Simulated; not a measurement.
# Cd3Ag: which structure is lowest, part 2 of 2

Which of 2 starting structures gives the lowest energy for Cd3Ag? Each is relaxed alike.

DFT PBE, scalar-relativistic, plane waves, PAW. The steps go on from the part before.

### Step 6. The relaxation (candidate B)

input.yaml reads:

```yaml
crystal:
  lattice:
    - [0.0, 3.5057508612, 3.5057508612]
    - [3.5057508612, 0.0, 3.5057508612]
    - [3.5057508612, 3.5057508612, 0.0]
  atoms:
    - { symbol: Cd, position: [0.5, 0.5, 0.5] }
    - { symbol: Cd, position: [0.25, 0.25, 0.25] }
    - { symbol: Cd, position: [0.75, 0.75, 0.75] }
    - { symbol: Ag, position: [0.0, 0.0, 0.0] }
basis:
  ecutwfc: 420
kpoints:
  mp_grid: { grid: [12, 12, 12] }
hamiltonian:
  xc: pbe
scf:
  occupations: { method: gaussian, width: 0.1 }
output:
  forces: true
  stress: true
  eigenvalues: true
relax:
  adjacent_minimum: "off"
  f_tol: 0.01
  max_steps: 80
  cell: { stress_tol: 0.05 }
```

Launch:

```
> dft run input.yaml --threads 1 --pin off --max-ram 2560MiB --backend cpu --events-out ev --progress --plain --runs-dir out
```

What it wrote:

```text
Warning: RAYON_NUM_THREADS=1 ignored (pool sized by the plan → 1); use --threads N
Engine: dft, aarch64-unknown-linux-gnu
Pseudopotentials: kind: paw
Pseudopotential: Cd, paw, valence charge 20, recommended cutoff 420 eV (normal), Cd.paw
Pseudopotential: Ag, paw, valence charge 19, recommended cutoff 420 eV (normal), Ag.paw
Functional definition: PBE
  parameter kappa = 0.804
  parameter beta = 0.06672455060314922
  exchange = pbe_x(kappa = kappa, mu = beta*pi^2/3)
  correlation = pbe_c(beta = beta)
Crystal: 4 atoms, lattice volume = 86.173 Å³
Basis set: ecut = 420 eV, 1687 PW (Γ), exchange–correlation on 72×72×72 points (8 copies of the dense FFT grid, shifted against one another)
Bands: 48, of which v1, the nominal top of the filled ones, is band 40 counted from 1 (39 counted from 0)
Symmetry: 48 space group operations
Space group: Fm-3m (ITA 225), of the structure as read, at distance tolerance 4.4e-5 Å
k-points: 72 of 1728
Non-local potential: Cd, projectors of the file, l = 0: 3, l = 1: 2, l = 2: 2, l = 3: 1
Non-local potential: Ag, projectors of the file, l = 0: 3, l = 1: 2, l = 2: 2, l = 3: 1
PAW form: soft (Blöchl's): semilocal exchange-correlation on the pseudo side does not see the compensation charge
PAW one-centre angular grid: Cd, 590 points (default); XC on 64 Gauss nodes
PAW one-centre angular grid: Ag, 590 points (default); XC on 64 Gauss nodes
Initial density: superposition of atomic densities (neutral atoms: chi_scale 0, normalization atom), corrected by the library's trained network
Initial wavefunctions: pseudopotential atomic-orbital guess
Functional: x = pbe(κ = 0.804, μ = 0.2195149727645171), c = pbe(β = 0.06672455060314922)
SCF iter   1: F=—  HF=-32353.857900 eV  |F-HF|=—  |Δ(HF+E_count)|=         —  Δρ=8.23e-4  dr2=8.12e-4  ethr=1.77e-3  ⟨swp⟩=6.4  Hψ=11826  notcnv=0  defer=43
preconditioner: auto → Kerker (q_TF=auto, 2.689 Å⁻¹)  [metal: Δε(μ)=0.012 eV  Ē_g=12.309 eV  σ=0.100 eV  W_gap=0.07  n_scr=26 (ndim 8)  ℏωp=27.4 eV  f_vac=0.000  D(μ)=1.67/eV (n_scr^D=14)]
SCF iter   2: F=—  HF=-32353.858865 eV  |F-HF|=—  |Δ(HF+E_count)|=   9.64e-4  Δρ=5.05e-4  dr2=3.43e-4  ethr=1.03e-6  ⟨swp⟩=2.4  Hψ=6001  notcnv=0  defer=48
SCF iter   3: F=—  HF=-32353.858836 eV  |F-HF|=—  |Δ(HF+E_count)|=   2.86e-5  Δρ=1.31e-4  dr2=3.17e-5  ethr=4.34e-7  ⟨swp⟩=2.0  Hψ=4208  notcnv=0  defer=48
SCF iter   4: F=—  HF=-32353.858836 eV  |F-HF|=—  |Δ(HF+E_count)|=   2.41e-9  Δρ=5.19e-5  dr2=1.60e-6  ethr=4.01e-8  ⟨swp⟩=2.0  Hψ=4351  notcnv=0  defer=48
SCF iter   5: F=—  HF=-32353.858836 eV  |F-HF|=—  |Δ(HF+E_count)|=   2.41e-7  Δρ=1.67e-5  dr2=1.88e-7  ethr=2.02e-9  ⟨swp⟩=2.0  Hψ=5560  notcnv=0  defer=48
SCF iter   6: F=-32353.858836 eV  HF=-32353.858836 eV  |F-HF|=1.15e-9  |Δ(HF+E_count)|=   5.23e-8  Δρ=5.28e-6  dr2=2.03e-8  ethr=1.27e-10  ⟨swp⟩=8.2  Hψ=12967  notcnv=0
SCF 1 converged in 6 iterations: F = -32353.858836 eV  dr2 = 2.03e-8
relax step   1: F+E_penalty+E_count = -32353.85883617 eV  Δ(F+E_penalty+E_count) = +0.000e0 eV  max|allowed force component| = 6.939e-18 eV/Å  Δτ_max = 0.0000 Å  P = -2.013 GPa  Ω = 86.173 Å³  (6 SCF iters, dr2 threshold 1.00e-7 eV, accepted)
Crystal: 4 atoms, lattice volume = 82.120 Å³
Basis set: ecut = 420 eV, 1639 PW (Γ), exchange–correlation on 72×72×72 points (8 copies of the dense FFT grid, shifted against one another)
Initial density: handed on by an earlier stage of this run
Initial wavefunctions: those handed on with the density
iter 1 solved again at ethr=2.05e-5 eV; its pass at ethr=3.10e-3 eV (dr2=1.62e-2 eV) is discarded
SCF iter   1: F=—  HF=-32353.887507 eV  |F-HF|=—  |Δ(HF+E_count)|=         —  Δρ=3.92e-3  dr2=1.68e-2  ethr=2.05e-5  ⟨swp⟩=1.4  Hψ=14713  notcnv=0
preconditioner: auto → Kerker (q_TF=auto, 2.711 Å⁻¹)  [metal: Δε(μ)=0.010 eV  Ē_g=12.564 eV  σ=0.100 eV  W_gap=0.06  n_scr=26 (ndim 8)  ℏωp=28.1 eV  f_vac=0.000  D(μ)=1.02/eV (n_scr^D=0)]
SCF iter   2: F=—  HF=-32353.883628 eV  |F-HF|=—  |Δ(HF+E_count)|=   3.88e-3  Δρ=1.47e-3  dr2=2.34e-3  ethr=2.05e-5  ⟨swp⟩=2.0  Hψ=3862  notcnv=0
SCF iter   3: F=—  HF=-32353.883080 eV  |F-HF|=—  |Δ(HF+E_count)|=   5.48e-4  Δρ=6.94e-4  dr2=4.03e-4  ethr=2.96e-6  ⟨swp⟩=2.3  Hψ=4796  notcnv=0
SCF iter   4: F=—  HF=-32353.883033 eV  |F-HF|=—  |Δ(HF+E_count)|=   4.72e-5  Δρ=1.57e-4  dr2=1.47e-5  ethr=5.10e-7  ⟨swp⟩=2.2  Hψ=4733  notcnv=0
SCF iter   5: F=—  HF=-32353.883020 eV  |F-HF|=—  |Δ(HF+E_count)|=   1.24e-5  Δρ=5.74e-5  dr2=1.76e-6  ethr=1.86e-8  ⟨swp⟩=2.0  Hψ=5961  notcnv=0
SCF iter   6: F=-32353.883020 eV  HF=-32353.883020 eV  |F-HF|=2.99e-8  |Δ(HF+E_count)|=   3.40e-7  Δρ=1.48e-5  dr2=1.65e-7  ethr=5.06e-10  ⟨swp⟩=5.6  Hψ=13283  notcnv=0
SCF 2 converged in 6 iterations: F = -32353.883020 eV  dr2 = 1.65e-7
relax step   2: F+E_penalty+E_count = -32353.88302044 eV  Δ(F+E_penalty+E_count) = -2.418e-2 eV  max|allowed force component| = 1.800e-17 eV/Å  Δτ_max = 0.0000 Å  P = +0.401 GPa  Ω = 82.120 Å³  energy of the carried Pulay correction = +1.625e-3 eV  (6 SCF iters, dr2 threshold 4.00e-7 eV, accepted)
Crystal: 4 atoms, lattice volume = 82.766 Å³
iter 1 solved again at ethr=3.32e-7 eV; its pass at ethr=3.10e-3 eV (dr2=2.62e-4 eV) is discarded
SCF iter   1: F=—  HF=-32353.883559 eV  |F-HF|=—  |Δ(HF+E_count)|=         —  Δρ=6.30e-4  dr2=4.37e-4  ethr=3.32e-7  ⟨swp⟩=2.1  Hψ=14339  notcnv=0
eigensolver tolerance schedule calibrated: the retry pair's looser diagonalisation under-reported the residual by θ = 0.40 (0.10/decade); ethr = c·dr2/N_el runs at the constant in force after the calibration composes with the one it found (an armed cap, an earlier calibration), c = 9.8e-2
preconditioner: auto → Kerker (q_TF=auto, 2.707 Å⁻¹)  [metal: Δε(μ)=0.042 eV  Ē_g=12.556 eV  σ=0.100 eV  W_gap=0.23  n_scr=26 (ndim 8)  ℏωp=28.0 eV  f_vac=0.000  D(μ)=1.15/eV (n_scr^D=8)]
SCF iter   2: F=—  HF=-32353.883457 eV  |F-HF|=—  |Δ(HF+E_count)|=   1.02e-4  Δρ=2.37e-4  dr2=6.01e-5  ethr=3.32e-7  ⟨swp⟩=2.0  Hψ=5322  notcnv=0
SCF iter   3: F=—  HF=-32353.883442 eV  |F-HF|=—  |Δ(HF+E_count)|=   1.44e-5  Δρ=1.12e-4  dr2=1.07e-5  ethr=7.48e-8  ⟨swp⟩=1.7  Hψ=3521  notcnv=0
SCF iter   4: F=-32353.883441 eV  HF=-32353.883441 eV  |F-HF|=2.45e-8  |Δ(HF+E_count)|=   1.21e-6  Δρ=2.53e-5  dr2=3.31e-7  ethr=4.98e-10  ⟨swp⟩=2.7  Hψ=13115  notcnv=0
SCF 3 converged in 4 iterations: F = -32353.883441 eV  dr2 = 3.31e-7
relax step   3: F+E_penalty+E_count = -32353.88344120 eV  Δ(F+E_penalty+E_count) = -4.208e-4 eV  max|allowed force component| = 1.677e-17 eV/Å  Δτ_max = 0.0000 Å  P = -0.056 GPa  Ω = 82.766 Å³  energy of the carried Pulay correction = +1.360e-3 eV  (4 SCF iters, dr2 threshold 4.00e-7 eV, accepted)
Crystal: 4 atoms, lattice volume = 82.687 Å³
iter 1 solved again at ethr=5.94e-9 eV; its pass at ethr=3.10e-3 eV (dr2=4.69e-6 eV) is discarded
SCF iter   1: F=—  HF=-32353.883490 eV  |F-HF|=—  |Δ(HF+E_count)|=         —  Δρ=9.07e-5  dr2=7.60e-6  ethr=5.94e-9  ⟨swp⟩=2.0  Hψ=13962  notcnv=0
preconditioner: auto → Kerker (q_TF=auto, 2.708 Å⁻¹)  [metal: Δε(μ)=0.037 eV  Ē_g=12.556 eV  σ=0.100 eV  W_gap=0.21  n_scr=26 (ndim 8)  ℏωp=28.0 eV  f_vac=0.000  D(μ)=1.13/eV (n_scr^D=0)]
SCF iter   2: F=—  HF=-32353.883488 eV  |F-HF|=—  |Δ(HF+E_count)|=   1.83e-6  Δρ=2.74e-5  dr2=6.71e-7  ethr=5.94e-9  ⟨swp⟩=2.0  Hψ=5337  notcnv=0
SCF iter   3: F=—  HF=-32353.883488 eV  |F-HF|=—  |Δ(HF+E_count)|=   1.97e-7  Δρ=1.13e-5  dr2=8.47e-8  ethr=8.49e-10  ⟨swp⟩=2.0  Hψ=3688  notcnv=0
SCF iter   4: F=-32353.883488 eV  HF=-32353.883488 eV  |F-HF|=2.40e-10  |Δ(HF+E_count)|=   1.66e-8  Δρ=2.39e-6  dr2=2.34e-9  ethr=9.84e-12  ⟨swp⟩=2.1  Hψ=12659  notcnv=0
SCF 4 converged in 4 iterations: F = -32353.883488 eV  dr2 = 2.34e-9
relax step   4: F+E_penalty+E_count = -32353.88348786 eV  Δ(F+E_penalty+E_count) = -4.666e-5 eV  max|allowed force component| = 1.850e-17 eV/Å  Δτ_max = 0.0000 Å  P = -0.001 GPa  Ω = 82.687 Å³  energy of the carried Pulay correction = +1.392e-3 eV  (4 SCF iters, dr2 threshold 7.77e-9 eV, accepted)
Initial wavefunctions: pseudopotential atomic-orbital guess (no wavefunctions were taken with the density)
iter 1 solved again at ethr=7.81e-9 eV; its pass at ethr=3.10e-3 eV (dr2=6.17e-6 eV) is discarded
SCF iter   1: F=—  HF=-32353.882002 eV  |F-HF|=—  |Δ(HF+E_count)|=         —  Δρ=1.22e-4  dr2=2.11e-6  ethr=7.81e-9  ⟨swp⟩=3.9  Hψ=20748  notcnv=0
preconditioner: auto → Kerker (q_TF=auto, 2.708 Å⁻¹)  [metal: Δε(μ)=0.038 eV  Ē_g=12.556 eV  σ=0.100 eV  W_gap=0.21  n_scr=26 (ndim 8)  ℏωp=28.0 eV  f_vac=0.000  D(μ)=1.13/eV (n_scr^D=8)]
SCF iter   2: F=—  HF=-32353.882003 eV  |F-HF|=—  |Δ(HF+E_count)|=   3.08e-7  Δρ=5.90e-5  dr2=5.42e-7  ethr=2.67e-9  ⟨swp⟩=2.3  Hψ=5495  notcnv=0
SCF iter   3: F=—  HF=-32353.882003 eV  |F-HF|=—  |Δ(HF+E_count)|=   4.05e-7  Δρ=1.63e-5  dr2=5.87e-8  ethr=6.87e-10  ⟨swp⟩=3.0  Hψ=6121  notcnv=0
SCF iter   4: F=—  HF=-32353.882003 eV  |F-HF|=—  |Δ(HF+E_count)|=   2.27e-8  Δρ=1.69e-6  dr2=8.90e-10  ethr=7.43e-11  ⟨swp⟩=2.0  Hψ=5095  notcnv=0
SCF iter   5: F=—  HF=-32353.882003 eV  |F-HF|=—  |Δ(HF+E_count)|=  4.22e-10  Δρ=6.10e-7  dr2=2.13e-10  ethr=1.13e-12  ⟨swp⟩=2.0  Hψ=5938  notcnv=0
SCF iter   6: F=-32353.882003 eV  HF=-32353.882003 eV  |F-HF|=3.64e-12  |Δ(HF+E_count)|=    0.00e0  Δρ=1.03e-7  dr2=8.80e-12  ethr=1.00e-12  ⟨swp⟩=3.0  Hψ=10829  notcnv=0
SCF 5 converged in 6 iterations: F = -32353.882003 eV  dr2 = 8.80e-12
relax step   5: F+E_penalty+E_count = -32353.88200309 eV  Δ(F+E_penalty+E_count) = +1.485e-3 eV  max|allowed force component| = 2.024e-17 eV/Å  Δτ_max = 0.0000 Å  P = +0.004 GPa  Ω = 82.687 Å³  stress off target by 3.71e-3 GPa  SCF on the basis re-selected at this cell (its energy is not comparable with the rows above)  (6 SCF iters)
basis re-selected at this cell: Δ(F+E_penalty+E_count) = +1.485e-3 eV, ΔP = +0.005 GPa vs the last step (what re-selecting the basis moved, of the pressure what is left beyond the Pulay correction that the steps carried, after the strain that the cell walked since its last selection, with what the two solves' SCF thresholds leave and, on support functions, any second-order correction that the steps lacked; it is no measure of the basis error at this ecutwfc). This SCF's stress stands 3.71e-3 GPa from its target on what of the cell is left free (relax.cell.stress_tol is 5.00e-2 GPa) and its largest allowed force component is 2.02e-17 eV/Å (relax.f_tol is 1.00e-2 eV/Å): within both
SCF converged after 6 iterations
Free energy (F): -32353.882003 eV
Harris-Foulkes:  -32353.882003 eV  (|F-HF|=3.64e-12)
Internal energy: -32353.876342 eV  (E = F + TS)
E sigma→0 (E₀):  -32353.879172 eV
Entropy (-TS):   -0.005661 eV (-1.415 meV/atom)
Fermi energy:    15.241175 eV
--- Per-component energies (eV) ---
  E_band       = -1441.417314
  E_kinetic    = 2040.292528
  E_local      = -11030.647757  (includes V_loc(G=0)·N_el)
  E_nonlocal   = 176.566535
  E_hartree    = 5149.757730
  E_xc         = -715.976069
  E_vxc        = -901.067145  (∫ρ·V_xc dr)
  E_paw        = -16148.101353  (= ΣΔE_a)
  E_vpaw       = -2026.077586  (= ΣTr[D̂ρ^β])
  E_aug_tail   = 0.000357  (compensation charges beyond the density's cutoff)
  E_ewald      = -11825.768313
  E_smearing   = -0.005661  (= −TS)
  E_closure    = -0.000000  (closes the sum)
  Σ components = -32353.882003   (vs F -32353.882003, Δ=0.00e0)
--- Forces (eV/Å), atoms counted from 1 ---
  atom   1  Cd     0.00000000    -0.00000000    -0.00000000
  atom   2  Cd    -0.00000000    -0.00000000    -0.00000000
  atom   3  Cd     0.00000000     0.00000000     0.00000000
  atom   4  Ag    -0.00000000     0.00000000    -0.00000000
  max |Σ_I F_I| component: 1.16e-17 eV/Å
--- Stress (GPa, compression-positive) ---
        0.003709       0.000000       0.000000
        0.000000       0.003709       0.000000
        0.000000       0.000000       0.003709
  P = ⅓ Tr σ = 0.0037 GPa (0.037 kbar)
--- Band table (eV; the first three rows and the last of 72) ---
  k-point 0: bands = ["-88.0118", "-87.9338", "-87.9334", "-77.2845", "-49.0629", "-49.0629", "-49.0629", "-48.9861", "-48.9861", "-48.9861", "-48.9800", "-48.9800", "-48.9800", "-40.7621", "-40.7621", "-40.7621", "5.4544", "5.4544", "5.7642", "5.7642", "5.7642", "5.8687", "5.8687", "5.8687", "6.4060", "6.4944", "6.4944", "6.5309", "6.5309", "6.5309", "6.5684", "6.5684", "10.1981", "10.1981", "10.1981", "10.5230", "10.5230", "16.5998", "17.4559", "17.9927", "17.9927", "17.9927", "18.1948", "18.1948", "18.1948", "19.3188", "19.3188", "19.3188"]
  k-point 1: bands = ["-88.0118", "-87.9338", "-87.9334", "-77.2845", "-49.0630", "-49.0630", "-49.0629", "-48.9860", "-48.9860", "-48.9858", "-48.9803", "-48.9801", "-48.9801", "-40.7621", "-40.7621", "-40.7621", "5.4712", "5.4712", "5.7133", "5.7414", "5.7414", "5.8923", "5.8923", "5.9281", "6.4802", "6.4870", "6.4870", "6.5023", "6.5023", "6.5174", "6.5909", "6.5909", "10.1672", "10.2044", "10.2044", "10.5131", "10.5131", "16.0953", "16.7971", "17.5431", "17.5431", "17.9439", "18.6576", "18.6576", "18.9086", "19.2859", "19.2859", "19.8113"]
  k-point 2: bands = ["-88.0118", "-87.9337", "-87.9334", "-77.2845", "-49.0631", "-49.0631", "-49.0628", "-48.9857", "-48.9857", "-48.9852", "-48.9810", "-48.9803", "-48.9803", "-40.7621", "-40.7620", "-40.7620", "5.5196", "5.5196", "5.6471", "5.7006", "5.7006", "5.9364", "5.9364", "6.0169", "6.4322", "6.4322", "6.4637", "6.4906", "6.4906", "6.6173", "6.6173", "6.7188", "10.0824", "10.2189", "10.2189", "10.4884", "10.4884", "14.7258", "16.5732", "17.1303", "17.1303", "18.2931", "18.6009", "18.6009", "18.6855", "19.7685", "19.7685", "21.5194"]
  k-point 71: bands = ["-88.0118", "-87.9336", "-87.9336", "-77.2845", "-49.0644", "-49.0626", "-49.0626", "-48.9866", "-48.9829", "-48.9823", "-48.9823", "-48.9817", "-48.9817", "-40.7621", "-40.7621", "-40.7620", "5.5718", "5.5718", "5.6245", "5.6488", "5.7677", "6.0034", "6.0034", "6.1917", "6.2001", "6.3040", "6.3040", "6.3742", "6.5569", "6.5569", "6.7687", "9.7879", "9.9715", "9.9715", "10.2383", "10.4612", "11.4929", "11.4929", "11.7122", "11.8465", "18.6881", "18.6881", "18.8117", "19.0860", "24.1319", "24.5406", "24.6310", "24.6310"]
--- Relaxed structure (4 steps of the walk, 4 accepted, 1 SCFs on fresh bases) ---
  F+E_penalty+E_count = -32353.88200309 eV   max|allowed force component| = 2.024e-17 eV/Å   (the final SCF, on the basis selected at the relaxed cell)
  cell:  # Å, volume = 82.6869 Å³
    - [5.700452933042437e-34, 3.4578192109633283, 3.4578192109633283]
    - [3.4578192109633283, 1.173527324202216e-33, 3.4578192109633283]
    - [3.4578192109633283, 3.4578192109633283, 8.359594741469327e-34]
  atoms:
    - { symbol: Cd, position: [0.5, 0.5, 0.5] }
    - { symbol: Cd, position: [0.25, 0.25, 0.25] }
    - { symbol: Cd, position: [0.7500000000000001, 0.7500000000000001, 0.7500000000000001] }
    - { symbol: Ag, position: [-3.4442487357796563e-35, 1.1316306334378847e-34, -3.8904273752277456e-35] }
```

Run time: 75 s. Hardware: 1 thread of Arm Neoverse V1, shared host; peak memory 0.5 GiB.

The steps of the relaxation:

| step | E - E(step 1) (eV/cell) | largest force component (eV/Å) | pressure (GPa) | volume (Å³) |
| --- | --- | --- | --- | --- |
| 1 | 0.0000 | 0.0000 | -2.01 | 86.17 |
| 2 | -0.0242 | 0.0000 | 0.40 | 82.12 |
| 3 | -0.0246 | 0.0000 | -0.06 | 82.77 |
| 4 | -0.0247 | 0.0000 | 0.00 | 82.69 |
| 5 | -0.0232 | 0.0000 | 0.00 | 82.69 |

Step 1 is the start. Step 5 repeats the geometry before it on a plane-wave basis chosen anew for that cell, so its energy need not be comparable with the rows above.

Lengths and angles in the start's conventional setting:

|  | before | after | change |
| --- | --- | --- | --- |
| a (Å) | 7.012 | 6.916 | -1.4 % |
| b (Å) | 7.012 | 6.916 | -1.4 % |
| c (Å) | 7.012 | 6.916 | -1.4 % |
| volume (Å³/atom) | 21.54 | 20.67 | -4.0 % |
| shortest distance (Å) | 3.036 | 2.995 | -1.4 % |
| space group (0.01 Å) | Fm-3m | Fm-3m | same |

Forces and stress were held to the start's 48 operations: a distortion of lower symmetry was not tested.

### Step 7. Changing settings: dispersion d3bj, scf.algorithm density_mixing

input.yaml reads:

```yaml
crystal:
  lattice:
    - [0.0, 3.457819211, 3.457819211]
    - [3.457819211, 0.0, 3.457819211]
    - [3.457819211, 3.457819211, 0.0]
  atoms:
    - { symbol: Cd, position: [0.5, 0.5, 0.5] }
    - { symbol: Cd, position: [0.25, 0.25, 0.25] }
    - { symbol: Cd, position: [0.75, 0.75, 0.75] }
    - { symbol: Ag, position: [0.0, 0.0, 0.0] }
basis:
  ecutwfc: 420
kpoints:
  mp_grid: { grid: [12, 12, 12] }
hamiltonian:
  xc: pbe
  dispersion: d3bj
scf:
  occupations: { method: gaussian, width: 0.1 }
  algorithm: density_mixing
output:
  forces: true
  eigenvalues: true
  stress: true
```

Launch:

```
> dft run input.yaml --threads 1 --pin off --max-ram 2560MiB --backend cpu --events-out ev --progress --plain --runs-dir out
```

What it wrote, shortened:

```text
Warning: RAYON_NUM_THREADS=1 ignored (pool sized by the plan → 1); use --threads N
[...]
Pseudopotentials: kind: paw
Pseudopotential: Cd, paw, valence charge 20, recommended cutoff 420 eV (normal), Cd.paw
Pseudopotential: Ag, paw, valence charge 19, recommended cutoff 420 eV (normal), Ag.paw
Functional definition: PBE
[...]
Crystal: 4 atoms, lattice volume = 82.687 Å³
[...]
--- Forces (eV/Å), atoms counted from 1 ---
  atom   1  Cd     0.00000000    -0.00000000    -0.00000000
  atom   2  Cd     0.00000000     0.00000000    -0.00000000
  atom   3  Cd     0.00000000     0.00000000    -0.00000000
  atom   4  Ag    -0.00000000     0.00000000    -0.00000000
[...]
--- Stress (GPa, compression-positive) ---
       -3.643730       0.000000       0.000000
        0.000000      -3.643730       0.000000
       -0.000000       0.000000      -3.643730
  P = ⅓ Tr σ = -3.6437 GPa (-36.437 kbar)
--- Band table (eV; the first three rows and the last of 72) ---
[...]
```

Run time: 13 s. Hardware: 1 thread of Arm Neoverse V1, shared host; peak memory 0.47 GiB.

| run | ending | energy change | pressure (GPa) | gap (eV) | force (eV/Å) | cycles | time |
| --- | --- | --- | --- | --- | --- | --- | --- |
| step 6 | converged | 0 | 0.0 | 0.00 | 0.00 | - | 75 s |
| variant | converged | -467.5 meV/atom (offset of the dispersion model) | -3.6 | 0.00 | 0.00 | 6 | 13 s |

Changing the dispersion term and solver moves the energy by -467.5 meV/atom, and the pressure goes from 0.0 to -3.6 GPa. The dispersion term adds attraction between atoms and pulls the pressure down.

### Step 8. Ranking

This closing draws on all 2 parts.

Formation energies count from the elements, computed with the same settings in runs not shown here.

| candidate | start | space group at the end | atoms | volume (Å³/atom) | energy above the lowest (meV/atom) | gap on the mesh (eV) | formation energy (eV/atom) |
| --- | --- | --- | --- | --- | --- | --- | --- |
| A | Cu3Au (L1_2) type (Pm-3m, No. 221) | Pm-3m | 4 | 20.78 | 0.0 | 0.00 | -0.016 |
| B | BiF3 (D0_3) type (Fm-3m, No. 225) | Fm-3m | 4 | 20.67 | 22.7 | 0.00 | +0.007 |

In words: A (Pm-3m) is lowest, 23 meV/atom under B. Other structures, not tried here, may lie lower. With -0.02 eV/atom the lowest lies under the elements, which doesn't yet make it stable against other compounds of them.
